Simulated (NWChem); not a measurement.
Species: C$_{2}$H$_{2}$Cl$_{2}$ cation, doublet; SMILES of the neutral closed-shell parent Cl/C=C/Cl

```xyz
6

Cl     0.0445    -2.1087     0.0000
C     -0.4629    -0.5239     0.0000
C      0.4629     0.5239     0.0000
Cl    -0.0445     2.1087     0.0000
H     -1.5370    -0.3466     0.0000
H      1.5370     0.3466     0.0000
```
Atoms are numbered in this order, from 1.

Program: NWChem. Pople sets run with spherical d functions. Spin-unrestricted. In the optimisation the excess spin sits in au (C2h, its own frame). All runs use the structure optimised with B3LYP/6-31G* (spherical d), spin-unrestricted. This spin state was assumed; another may lie lower. No stability test was run on the SCF state. Level: B3LYP/6-31G* with SMD (1 M gas to 1 M solution), gas-phase geometry. Reactions with the solvent are ignored.

Task: Order these by “cavity-dispersion-structure term (kcal/mol)”, lowest first: tetrahydrofuran; chloroform; water.

Result: chloroform (-1.8), tetrahydrofuran (-1.0), water (2.7)
